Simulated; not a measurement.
**MgMnO3: from a guess to a relaxed structure**

Aim: relax a trial structure of MgMnO3 and see where it ends.

Program: an electronic-structure code. Level of theory: DFT PBE, scalar-relativistic, plane waves, PAW. These are calculated values, not measurements.

1 further run of the same task is left out (it didn't finish).

## (1) The starting structure

Symmetry: Pm-3m, No. 221, cubic system. Conventional cell: a = 3.879 Å, b = 3.879 Å, c = 3.879 Å, α = 90.00°, β = 90.00°, γ = 90.00°. Mg (site symmetry m-3m) is surrounded by 12 O at 2.74 Å. Around Mn (site symmetry m-3m) lie 6 O at 1.94 Å. Around O (site symmetry 4/mmm) lie 2 Mn at 1.94 Å and 4 Mg at 2.74 Å.

Coordinates:

```cif
data_structure
_symmetry_space_group_name_H-M 'Pm-3m'
_symmetry_Int_Tables_number 221
_cell_length_a 3.8787
_cell_length_b 3.8787
_cell_length_c 3.8787
_cell_angle_alpha 90.000
_cell_angle_beta 90.000
_cell_angle_gamma 90.000
_cell_volume 58.35
loop_
_atom_site_label
_atom_site_type_symbol
_atom_site_symmetry_multiplicity
_atom_site_Wyckoff_symbol
_atom_site_fract_x
_atom_site_fract_y
_atom_site_fract_z
_atom_site_occupancy
Mg1 Mg 1 b 0.50000 0.50000 0.50000 1
Mn1 Mn 1 a 0.00000 0.00000 0.00000 1
O1 O 3 d 0.50000 0.00000 0.00000 1
```

The cell is invented: perovskite family, tilts a0a0a0 (Pm-3m, No. 221). Lengths come from tabulated atomic sizes and are only a guess.

## (2) A first look at the guess

Contents of input.yaml:

```yaml
crystal:
  lattice:
    - [3.87866433, 0.0, 0.0]
    - [0.0, 3.87866433, 0.0]
    - [0.0, 0.0, 3.87866433]
  atoms:
    - { symbol: Mg, position: [0.5, 0.5, 0.5] }
    - { symbol: Mn, position: [0.0, 0.0, 0.0], spin: 4.0 }
    - { symbol: O, position: [0.5, 0.0, 0.0] }
    - { symbol: O, position: [0.0, 0.5, 0.0] }
    - { symbol: O, position: [0.0, 0.0, 0.5] }
basis:
  ecutwfc: 420
kpoints:
  mp_grid: { grid: [4, 4, 4] }
hamiltonian:
  xc: pbe
scf:
  occupations: { method: gaussian, width: 0.1 }
  lower_state_search: "off"
output:
  forces: true
  stress: true
  eigenvalues: true
  populations: true
magnetization:
  spin_polarized: true
```

Launch:

```bash
$ dft run input.yaml --threads 1 --pin off --max-ram 2048MiB --backend cpu --events-out ev --progress --plain --runs-dir out
```

Output, shortened:

```text
Warning: RAYON_NUM_THREADS=1 ignored (pool sized by the plan → 1); use --threads N
[...]
Pseudopotentials: kind: paw
Pseudopotential: Mg, paw, valence charge 10, recommended cutoff 420 eV (normal), Mg.paw
Pseudopotential: Mn, paw, valence charge 15, recommended cutoff 420 eV (normal), Mn.paw
Pseudopotential: O, paw, valence charge 6, recommended cutoff 420 eV (normal), O.paw
Functional definition: PBE
[...]
Crystal: 5 atoms, lattice volume = 58.351 Å³
Basis set: ecut = 420 eV, 1189 PW (Γ), exchange–correlation on 54×54×54 points (8 copies of the dense FFT grid, shifted against one another)
Bands: 29, of which v1, the nominal top of the filled ones, is band 22 counted from 1 (21 counted from 0)
Symmetry: 48 space group operations
Space group: Pm-3m (ITA 221), of the structure as read, at distance tolerance 3.9e-5 Å
Magnetic group: BNS 221.92 (UNI 1594), of the structure as read, at distance tolerance 3.9e-5 Å
k-points: 10 of 64
[...]
Starting moments: Σ|m| = 4 μB on 1 of 5 sites
[...]
SCF iter   1: F=—  HF=-7528.361513 eV  |F-HF|=—  |Δ(HF+E_count)|=         —  Δρ=1.76e-1 (↑8.89e-2 ↓1.76e-1)  dr2=4.16e1  dr2_m=1.27e0  M=3.085 μB ∫|m|=3.162 μB  β_m=0.30  ethr=3.10e-3  ⟨swp⟩=4.7  Hψ=2123  notcnv=0
[...]
spin=Collinear: Kerker preconditioning applied to the charge; magnetization (m = ρ↑ − ρ↓) channel mixes plain (no charge-response kernel on spin).
[...]
SCF converged after 15 iterations
Magnetization: 3.2864 μB (23.1432 up, 19.8568 down)
Absolute magnetization: 3.4181 μB (∫|ρ↑−ρ↓|, with the PAW one-centre terms)
Spin contamination: 0.0378 ħ² per cell (⟨S²⟩ above its minimum at these occupations)
Per-site moments (μB) at R_I (Å): [(0.012074042579858172, 1.131334812996868), (2.5329872409868806, 0.7999745180625), (0.11261596902681388, 0.7999745180625), (0.11261596902681392, 0.7999745180625), (0.11261596902681334, 0.7999745180625)]
Free energy (F): -7525.415666 eV
[...]
E sigma→0 (E₀):  -7525.411736 eV
Entropy (-TS):   -0.007860 eV (-1.572 meV/atom)
Fermi energy:    7.411870 eV
[...]
--- Forces (eV/Å), atoms counted from 1 ---
  atom   1  Mg     0.00000000     0.00000000     0.00000000
  atom   2  Mn    -0.00000000    -0.00000000     0.00000000
  atom   3  O     -0.00000000    -0.00000000    -0.00000000
  atom   4  O      0.00000000     0.00000000     0.00000000
  atom   5  O      0.00000000     0.00000000     0.00000000
[...]
--- Stress (GPa, compression-positive) ---
      -17.875748       0.000000       0.000000
        0.000000     -17.875748       0.000000
        0.000000       0.000000     -17.875748
  P = ⅓ Tr σ = -17.8757 GPa (-178.757 kbar)
--- Band table (eV; the first three rows and the last of 20) ---
[...]
--- Löwdin populations: 5 sites ---
  site symbol       q [e]    m [muB]
     0     Mg      8.4302     0.0276
     1     Mn     13.6667     2.7603
     2      O      6.8793     0.1572
     3      O      6.8793     0.1572
     4      O      6.8793     0.1572
  spilling = 0.006168 (of n_electrons = 43.000000)
```

It took 3.8 s on 1 thread of Arm Neoverse V1, shared host; peak memory 0.31 GiB.

Site by site:

```csv
atom,moment in the atom's sphere (μB),Löwdin electrons
Mg1,0.01,8.43
Mn2,2.53,13.67
O3,0.11,6.88
O4,0.11,6.88
O5,0.11,6.88
```

The Löwdin counts miss 0.27 of the 43 electrons, which the atomic orbitals do not span, so they are no charges.

From the probe: pressure -17.9 GPa, largest force 0.00 eV/Å, gap on this mesh none (metal). A guess like this is first relaxed loosely on the coarse mesh.

## (3) A loose first relaxation

input.yaml: that of step 2 with these lines changed.

```diff
@@ -27 +27,6 @@
   spin_polarized: true
+relax:
+  adjacent_minimum: "off"
+  f_tol: 0.04
+  max_steps: 70
+  cell: { stress_tol: 0.4 }
```

Launch:

```bash
$ dft run input.yaml --threads 1 --pin off --max-ram 2048MiB --backend cpu --events-out ev --progress --plain --runs-dir out
```

Output:

```text
Warning: RAYON_NUM_THREADS=1 ignored (pool sized by the plan → 1); use --threads N
Engine: dft, aarch64-unknown-linux-gnu
[... 5 set-up lines as earlier in the session ...]
  parameter kappa = 0.804
  parameter beta = 0.06672455060314922
  exchange = pbe_x(kappa = kappa, mu = beta*pi^2/3)
  correlation = pbe_c(beta = beta)
Crystal: 5 atoms, lattice volume = 58.351 Å³
Basis set: ecut = 420 eV, 1189 PW (Γ), exchange–correlation on 54×54×54 points (8 copies of the dense FFT grid, shifted against one another)
Bands: 29, of which v1, the nominal top of the filled ones, is band 22 counted from 1 (21 counted from 0)
[... 2 set-up lines as earlier in the session ...]
Magnetic group: BNS 221.92 (UNI 1594), of the structure as read, at distance tolerance 3.9e-5 Å
k-points: 10 of 64
Non-local potential: Mg, projectors of the file, l = 0: 3, l = 1: 2, l = 2: 1
Non-local potential: Mn, projectors of the file, l = 0: 3, l = 1: 2, l = 2: 3, l = 3: 1
Non-local potential: O, projectors of the file, l = 0: 2, l = 1: 2, l = 2: 1
PAW form: soft (Blöchl's): semilocal exchange-correlation on the pseudo side does not see the compensation charge
PAW one-centre angular grid: Mg, 110 points (default); XC on 64 Gauss nodes
PAW one-centre angular grid: Mn, 590 points (default); XC on 64 Gauss nodes
PAW one-centre angular grid: O, 110 points (default); XC on 64 Gauss nodes
Initial density: superposition of atomic densities (chi_scale 0.1, normalization cell, long waves kept (reshape's long-wave potential 0.01 eV rms))
Starting moments: Σ|m| = 4 μB on 1 of 5 sites
Initial wavefunctions: pseudopotential atomic-orbital guess
Functional: x = pbe(κ = 0.804, μ = 0.2195149727645171), c = pbe(β = 0.06672455060314922)
SCF iter   1: F=—  HF=-7528.361513 eV  |F-HF|=—  |Δ(HF+E_count)|=         —  Δρ=1.76e-1 (↑8.89e-2 ↓1.76e-1)  dr2=4.16e1  dr2_m=1.27e0  M=3.085 μB ∫|m|=3.162 μB  β_m=0.30  ethr=3.10e-3  ⟨swp⟩=4.7  Hψ=2123  notcnv=0
preconditioner: auto → Kerker (q_TF=auto, 2.593 Å⁻¹)  [metal: Δε(μ)=0.038 eV  Ē_g=11.020 eV  σ=0.100 eV  W_gap=0.21  n_scr=18 (ndim 8)  ℏωp=25.3 eV  f_vac=0.000  D(μ)=5.45/eV (n_scr^D=80)]
spin=Collinear: Kerker preconditioning applied to the charge; magnetization (m = ρ↑ − ρ↓) channel mixes plain (no charge-response kernel on spin).
SCF iter   2: F=—  HF=-7526.345075 eV  |F-HF|=—  |Δ(HF+E_count)|=    2.02e0  Δρ=1.02e-1 (↑1.02e-1 ↓5.18e-2)  dr2=9.19e0  dr2_m=8.42e-1  M=3.000 μB ∫|m|=3.223 μB  β_m=0.30  ethr=3.10e-3  ⟨swp⟩=3.2  Hψ=1397  notcnv=0  defer=33
Mixer restart at iter 2: flushing history
spin-set hold released at iteration 2 (the charge has settled, or the pull on large starting moments outlasts its swing): the magnetisation degrees of freedom join the quasi-Newton model from the next iteration; the mixer history was flushed
SCF iter   3: F=—  HF=-7525.216465 eV  |F-HF|=—  |Δ(HF+E_count)|=    1.13e0  Δρ=2.62e-2 (↑1.92e-2 ↓2.62e-2)  dr2=1.02e0  dr2_m=8.53e-2  M=3.361 μB ∫|m|=3.551 μB  β_m=0.30  ethr=3.10e-3  ⟨swp⟩=3.0  Hψ=1277  notcnv=0  defer=44
SCF iter   4: F=—  HF=-7525.264672 eV  |F-HF|=—  |Δ(HF+E_count)|=   4.82e-2  Δρ=3.57e-2 (↑3.57e-2 ↓1.76e-2)  dr2=6.81e-1  dr2_m=2.13e-1  M=3.035 μB ∫|m|=3.288 μB  β_m=0.28  ethr=2.36e-3  ⟨swp⟩=2.0  Hψ=760  notcnv=0  defer=42
SCF iter   5: F=—  HF=-7525.398686 eV  |F-HF|=—  |Δ(HF+E_count)|=   1.34e-1  Δρ=1.89e-2 (↑1.35e-2 ↓1.89e-2)  dr2=5.98e-1  dr2_m=3.60e-2  M=3.351 μB ∫|m|=3.515 μB  β_m=0.48  ethr=1.58e-3  ⟨swp⟩=2.8  Hψ=897  notcnv=0  defer=43
SCF iter   6: F=—  HF=-7525.433815 eV  |F-HF|=—  |Δ(HF+E_count)|=   3.51e-2  Δρ=1.03e-2 (↑9.49e-3 ↓1.03e-2)  dr2=1.69e-1  dr2_m=2.11e-2  M=3.322 μB ∫|m|=3.448 μB  β_m=0.74  ethr=1.39e-3  ⟨swp⟩=2.0  Hψ=810  notcnv=0  defer=43
SCF iter   7: F=—  HF=-7525.430965 eV  |F-HF|=—  |Δ(HF+E_count)|=   2.85e-3  Δρ=9.31e-3 (↑9.31e-3 ↓5.95e-3)  dr2=1.15e-1  dr2_m=9.55e-3  M=3.334 μB ∫|m|=3.442 μB  β_m=0.75  ethr=3.94e-4  ⟨swp⟩=1.9  Hψ=593  notcnv=0  defer=43
SCF iter   8: F=—  HF=-7525.420414 eV  |F-HF|=—  |Δ(HF+E_count)|=   1.06e-2  Δρ=6.38e-3 (↑6.38e-3 ↓2.71e-3)  dr2=3.72e-2  dr2_m=5.08e-3  M=3.325 μB ∫|m|=3.429 μB  β_m=0.88  ethr=2.67e-4  ⟨swp⟩=1.9  Hψ=617  notcnv=0  defer=43
SCF iter   9: F=—  HF=-7525.416723 eV  |F-HF|=—  |Δ(HF+E_count)|=   3.69e-3  Δρ=9.22e-4 (↑9.22e-4 ↓5.06e-4)  dr2=3.37e-4  dr2_m=2.16e-4  M=3.291 μB ∫|m|=3.405 μB  β_m=0.94  ethr=8.64e-5  ⟨swp⟩=1.5  Hψ=629  notcnv=0  defer=43
SCF iter  10: F=—  HF=-7525.417021 eV  |F-HF|=—  |Δ(HF+E_count)|=   2.98e-4  Δρ=2.11e-3 (↑2.11e-3 ↓8.38e-4)  dr2=3.47e-3  dr2_m=6.03e-4  M=3.270 μB ∫|m|=3.391 μB  β_m=0.94  ethr=7.83e-7  ⟨swp⟩=2.1  Hψ=986  notcnv=0  defer=43
SCF iter  11: F=—  HF=-7525.416750 eV  |F-HF|=—  |Δ(HF+E_count)|=   2.71e-4  Δρ=6.95e-5 (↑6.95e-5 ↓3.65e-5)  dr2=6.82e-6  dr2_m=7.79e-7  M=3.286 μB ∫|m|=3.403 μB  β_m=0.95  ethr=7.83e-7  ⟨swp⟩=2.0  Hψ=821  notcnv=0  defer=43
SCF iter  12: F=—  HF=-7525.415665 eV  |F-HF|=—  |Δ(HF+E_count)|=   1.08e-3  Δρ=1.03e-4 (↑1.03e-4 ↓6.37e-5)  dr2=2.85e-6  dr2_m=3.14e-6  M=3.286 μB ∫|m|=3.403 μB  β_m=0.98  ethr=1.59e-8  ⟨swp⟩=2.0  Hψ=990  notcnv=0  defer=43
SCF iter  13: F=—  HF=-7525.415666 eV  |F-HF|=—  |Δ(HF+E_count)|=   8.77e-7  Δρ=4.70e-5 (↑4.70e-5 ↓2.58e-5)  dr2=1.82e-6  dr2_m=3.82e-7  M=3.286 μB ∫|m|=3.403 μB  β_m=0.96  ethr=6.63e-9  ⟨swp⟩=1.7  Hψ=652  notcnv=0  defer=43
SCF iter  14: F=—  HF=-7525.415666 eV  |F-HF|=—  |Δ(HF+E_count)|=   1.27e-7  Δρ=1.31e-5 (↑1.31e-5 ↓8.90e-6)  dr2=1.94e-7  dr2_m=2.33e-8  M=3.286 μB ∫|m|=3.403 μB  β_m=0.98  ethr=4.24e-9  ⟨swp⟩=1.1  Hψ=541  notcnv=0  defer=43
SCF iter  15: F=-7525.415666 eV  HF=-7525.415666 eV  |F-HF|=1.63e-10  |Δ(HF+E_count)|=   1.85e-8  Δρ=1.14e-6 (↑1.14e-6 ↓9.21e-7)  dr2=1.50e-9  dr2_m=1.01e-10  M=3.286 μB ∫|m|=3.403 μB  ethr=2.33e-10  ⟨swp⟩=7.8  Hψ=2247  notcnv=0
SCF 1 converged in 15 iterations: F = -7525.415666 eV  dr2 = 1.50e-9
relax step   1: F+E_penalty+E_count = -7525.41566619 eV  Δ(F+E_penalty+E_count) = +0.000e0 eV  max|allowed force component| = 3.773e-28 eV/Å  Δτ_max = 0.0000 Å  P = -17.876 GPa  Ω = 58.351 Å³  (15 SCF iters, dr2 threshold 1.00e-7 eV, accepted)
[... from here on, the SCF cycles and remarks between the steps are left out ...]
relax step   2: F+E_penalty+E_count = -7525.82288543 eV  Δ(F+E_penalty+E_count) = -4.072e-1 eV  max|allowed force component| = 5.086e-29 eV/Å  Δτ_max = 0.0000 Å  P = -7.683 GPa  Ω = 53.635 Å³  energy of the carried Pulay correction = +1.984e-2 eV  (8 SCF iters, dr2 threshold 5.00e-7 eV, accepted)
relax step   3: F+E_penalty+E_count = -7525.89149262 eV  Δ(F+E_penalty+E_count) = -6.861e-2 eV  max|allowed force component| = 4.904e-29 eV/Å  Δτ_max = 0.0000 Å  P = +2.573 GPa  Ω = 50.558 Å³  energy of the carried Pulay correction = +3.371e-2 eV  (8 SCF iters, dr2 threshold 5.00e-7 eV, accepted)
relax step   4: F+E_penalty+E_count = -7525.89345725 eV  Δ(F+E_penalty+E_count) = -1.965e-3 eV  max|allowed force component| = 1.206e-29 eV/Å  Δτ_max = 0.0000 Å  P = -0.211 GPa  Ω = 51.296 Å³  energy of the carried Pulay correction = +3.031e-2 eV  (6 SCF iters, dr2 threshold 5.00e-7 eV, accepted)
relax step   5: F+E_penalty+E_count = -7525.87840266 eV  Δ(F+E_penalty+E_count) = +1.505e-2 eV  max|allowed force component| = 6.206e-30 eV/Å  Δτ_max = 0.0000 Å  P = -0.812 GPa  Ω = 51.296 Å³  stress off target by 8.12e-1 GPa  SCF on the basis re-selected at this cell (its energy is not comparable with the rows above)  (6 SCF iters)
relax step   6: F+E_penalty+E_count = -7525.87992672 eV  Δ(F+E_penalty+E_count) = -1.524e-3 eV  max|allowed force component| = 6.323e-29 eV/Å  Δτ_max = 0.0000 Å  P = +0.001 GPa  Ω = 51.078 Å³  energy of the carried Pulay correction = +9.712e-4 eV  (5 SCF iters, dr2 threshold 5.00e-7 eV, accepted)
relax step   7: F+E_penalty+E_count = -7525.87958957 eV  Δ(F+E_penalty+E_count) = +3.371e-4 eV  max|allowed force component| = 1.783e-29 eV/Å  Δτ_max = 0.0000 Å  P = -0.019 GPa  Ω = 51.078 Å³  stress off target by 1.89e-2 GPa  SCF on the basis re-selected at this cell (its energy is not comparable with the rows above)  (6 SCF iters)
basis re-selected at this cell: Δ(F+E_penalty+E_count) = +3.371e-4 eV, ΔP = -0.020 GPa vs the last step (what re-selecting the basis moved, of the pressure what is left beyond the Pulay correction that the steps carried, after the strain that the cell walked since its last selection, with what the two solves' SCF thresholds leave and, on support functions, any second-order correction that the steps lacked; it is no measure of the basis error at this ecutwfc). This SCF's stress stands 1.89e-2 GPa from its target on what of the cell is left free (relax.cell.stress_tol is 4.00e-1 GPa) and its largest allowed force component is 1.78e-29 eV/Å (relax.f_tol is 4.00e-2 eV/Å): within both
SCF converged after 6 iterations
Magnetization: 3.0008 μB (23.0004 up, 19.9996 down)
Absolute magnetization: 3.1117 μB (∫|ρ↑−ρ↓|, with the PAW one-centre terms)
Spin contamination: 0.0350 ħ² per cell (⟨S²⟩ above its minimum at these occupations)
Per-site moments (μB) at R_I (Å): [(0.01730946445613358, 1.0822332371261556), (2.3431798193597304, 0.7652544607973737), (0.06921823466032606, 0.7652544607973737), (0.06921823466032635, 0.7652544607973737), (0.06921823466032691, 0.7652544607973737)]
Free energy (F): -7525.879590 eV
Harris-Foulkes:  -7525.879590 eV  (|F-HF|=3.67e-10)
Internal energy: -7525.867857 eV  (E = F + TS)
E sigma→0 (E₀):  -7525.873723 eV
Entropy (-TS):   -0.011733 eV (-2.347 meV/atom)
Fermi energy:    9.407840 eV
--- Per-component energies (eV) ---
  E_band       = -631.283753
  E_kinetic    = 903.503880
  E_local      = -4633.124625  (includes V_loc(G=0)·N_el)
  E_nonlocal   = 475.804295
  E_hartree    = 1757.106266
  E_xc         = -364.540497
  E_vxc        = -466.160955  (∫ρ·V_xc dr)
  E_paw        = -2062.182607  (= ΣΔE_a)
  E_vpaw       = -425.526904  (= ΣTr[D̂ρ^β])
  E_aug_tail   = 0.007420  (compensation charges beyond the density's cutoff)
  E_ewald      = -3602.441987
  E_smearing   = -0.011733  (= −TS)
  E_closure    = 0.000000  (closes the sum)
  Σ components = -7525.879590   (vs F -7525.879590, Δ=0.00e0)
--- Forces (eV/Å), atoms counted from 1 ---
  atom   1  Mg    -0.00000000    -0.00000000    -0.00000000
  atom   2  Mn     0.00000000    -0.00000000    -0.00000000
  atom   3  O     -0.00000000     0.00000000     0.00000000
  atom   4  O     -0.00000000    -0.00000000     0.00000000
  atom   5  O     -0.00000000     0.00000000    -0.00000000
  max |Σ_I F_I| component: 3.71e-29 eV/Å
--- Stress (GPa, compression-positive) ---
       -0.018948      -0.000000      -0.000000
       -0.000000      -0.018948       0.000000
       -0.000000       0.000000      -0.018948
  P = ⅓ Tr σ = -0.0189 GPa (-0.189 kbar)
--- Band table (eV; the first three rows and the last of 20) ---
  k-point 0 ↑: bands = ["-72.0923", "-66.6780", "-40.7975", "-40.7975", "-40.7975", "-33.4290", "-33.4290", "-33.4290", "-9.7459", "-7.9107", "-7.9107", "4.4895", "4.4895", "4.4895", "6.8331", "6.8331", "6.8331", "7.6717", "7.6717", "7.6717", "8.1831", "8.1831", "8.1831", "9.2412", "9.2412", "11.3431", "19.0570", "19.0570", "21.5369"]
[... 3 lines left out ...]
--- Relaxed structure (5 steps of the walk, 5 accepted, 2 SCFs on fresh bases) ---
  F+E_penalty+E_count = -7525.87958957 eV   max|allowed force component| = 1.783e-29 eV/Å   (the final SCF, on the basis selected at the relaxed cell)
  cell:  # Å, volume = 51.0782 Å³
    - [3.710324658411509, 1.3642003772742918e-33, 4.65433069893582e-34]
    - [1.364200377274292e-33, 3.710324658411509, 3.5308715647099323e-34]
    - [4.65433069893582e-34, 3.851859888774472e-34, 3.710324658411509]
  atoms:
    - { symbol: Mg, position: [0.49999999999999994, 0.49999999999999994, 0.49999999999999994] }
    - { symbol: Mn, position: [-9.930892598745964e-35, -2.3172082730298862e-35, -4.965446299357834e-35] }
    - { symbol: O, position: [0.49999999999999994, -1.886869593758222e-34, -6.620595065821235e-35] }
    - { symbol: O, position: [-6.620595065778522e-35, 0.49999999999999994, -4.965446299364609e-35] }
    - { symbol: O, position: [-1.6551487664501337e-34, -5.627505805969952e-35, 0.49999999999999994] }
--- Löwdin populations: 5 sites ---
  site symbol       q [e]    m [muB]
     0     Mg      8.4157     0.0380
     1     Mn     13.7162     2.5813
     2      O      6.8716     0.1158
     3      O      6.8716     0.1158
     4      O      6.8716     0.1158
  spilling = 0.005887 (of n_electrons = 43.000000)
```

Run time: 17 s. Hardware: 1 thread of Arm Neoverse V1, shared host; peak memory 0.32 GiB.

The steps of the relaxation:

```
step  E - E(step 1) (eV/cell)  largest force component (eV/Å)  pressure (GPa)  volume (Å³)
   1                   0.0000                          0.0000          -17.88        58.35
   2                  -0.4072                          0.0000           -7.68        53.63
   3                  -0.4758                          0.0000            2.57        50.56
   4                  -0.4778                          0.0000           -0.21        51.30
   5                  -0.4627                          0.0000           -0.81        51.30
   6                  -0.4643                          0.0000            0.00        51.08
   7                  -0.4639                          0.0000           -0.02        51.08
```

Step 1 is the start. Steps 5, 7 each repeat the geometry before them on a plane-wave basis chosen anew, so the energy can jump there without any move.

|  | before | after | change |
| --- | --- | --- | --- |
| a (Å) | 3.879 | 3.710 | -4.3 % |
| b (Å) | 3.879 | 3.710 | -4.3 % |
| c (Å) | 3.879 | 3.710 | -4.3 % |
| volume (Å³/atom) | 11.67 | 10.22 | -12.5 % |
| shortest distance (Å) | 1.939 | 1.855 | -4.3 % |
| space group (0.01 Å) | Pm-3m | Pm-3m | same |

Forces and stress were held to the start's 48 operations: a distortion of lower symmetry was not tested.

Site by site:

```csv
atom,moment in the atom's sphere (μB),Löwdin electrons
Mg1,0.02,8.42
Mn2,2.34,13.72
O3,0.07,6.87
O4,0.07,6.87
O5,0.07,6.87
```

The Löwdin counts miss 0.25 of the 43 electrons, which the atomic orbitals do not span, so they are no charges.

## (4) Coarse relaxation, continued

The end of the coarse run is made exact in the group found at a tolerance of 0.06 Å and reduced to its primitive cell.

input.yaml: that of step 3 with these lines changed.

```diff
@@ -2,8 +2,8 @@
   lattice:
-    - [3.87866433, 0.0, 0.0]
-    - [0.0, 3.87866433, 0.0]
-    - [0.0, 0.0, 3.87866433]
+    - [3.7103246584, 0.0, 0.0]
+    - [0.0, 3.7103246584, 0.0]
+    - [0.0, 0.0, 3.7103246584]
   atoms:
     - { symbol: Mg, position: [0.5, 0.5, 0.5] }
-    - { symbol: Mn, position: [0.0, 0.0, 0.0], spin: 4.0 }
+    - { symbol: Mn, position: [0.0, 0.0, 0.0], spin: 2.58 }
     - { symbol: O, position: [0.5, 0.0, 0.0] }
@@ -14,3 +14,3 @@
 kpoints:
-  mp_grid: { grid: [4, 4, 4] }
+  mp_grid: { grid: [6, 6, 6] }
 hamiltonian:
```

Launch:

```bash
$ dft run input.yaml --threads 1 --pin off --max-ram 2048MiB --backend cpu --events-out ev --progress --plain --runs-dir out
```

Output, shortened:

```text
[...]
relax step   3: F+E_penalty+E_count = -7525.93531492 eV  Δ(F+E_penalty+E_count) = -8.614e-8 eV  max|allowed force component| = 1.089e-28 eV/Å  Δτ_max = 0.0000 Å  P = -0.215 GPa  Ω = 50.995 Å³  stress off target by 2.15e-1 GPa  SCF on the basis re-selected at this cell (its energy is not [...]
SCF converged after 5 iterations
Magnetization: 3.0004 μB (23.0002 up, 19.9998 down)
Absolute magnetization: 3.1097 μB (∫|ρ↑−ρ↓|, with the PAW one-centre terms)
Spin contamination: 0.0300 ħ² per cell (⟨S²⟩ above its minimum at these occupations)
Per-site moments (μB) at R_I (Å): [(0.017401018426730825, 1.0816468484548598), (2.3082438339851126, 0.7648398213914893), (0.08036349624248083, 0.7648398213914893), (0.08036349624248036, 0.7648398213914893), (0.0803634962424807, 0.7648398213914893)]
Free energy (F): -7525.935315 eV
[...]
  cell:  # Å, volume = 50.9952 Å³
    - [3.7083142855344944, 2.0061770254033706e-36, -1.2037062152420224e-35]
    - [2.0061770254033706e-36, 3.7083142855344944, 0.0]
    - [-1.2037062152420224e-35, 0.0, 3.7083142855344944]
  atoms:
    - { symbol: Mg, position: [0.5000000000000001, 0.5000000000000001, 0.5000000000000001] }
    - { symbol: Mn, position: [-5.407012081440045e-38, -3.3793825509000276e-39, -2.5345369131750205e-39] }
    - { symbol: O, position: [0.5000000000000001, 5.0690738263500705e-39, 1.858660402995019e-38] }
    - { symbol: O, position: [-5.407012081440043e-38, 0.5000000000000001, 1.8586604029950155e-38] }
    - { symbol: O, position: [-5.407012081440064e-38, 5.069073826350043e-39, 0.5000000000000001] }
--- Löwdin populations: 5 sites ---
  site symbol       q [e]    m [muB]
     0     Mg      8.4155     0.0375
     1     Mn     13.7219     2.5390
     2      O      6.8703     0.1303
     3      O      6.8703     0.1303
     4      O      6.8703     0.1303
  spilling = 0.005855 (of n_electrons = 43.000000)
```

Run time: 13 s. Hardware: 1 thread of Arm Neoverse V1, shared host; peak memory 0.34 GiB.

Per atom:

| atom | moment in the atom's sphere (μB) | Löwdin electrons |
| --- | --- | --- |
| Mg1 | 0.02 | 8.42 |
| Mn2 | 2.31 | 13.72 |
| O3 | 0.08 | 6.87 |
| O4 | 0.08 | 6.87 |
| O5 | 0.08 | 6.87 |

The Löwdin counts miss 0.25 of the 43 electrons, which the atomic orbitals do not span, so they are no charges.

(Part 1 of 2 ends here.)
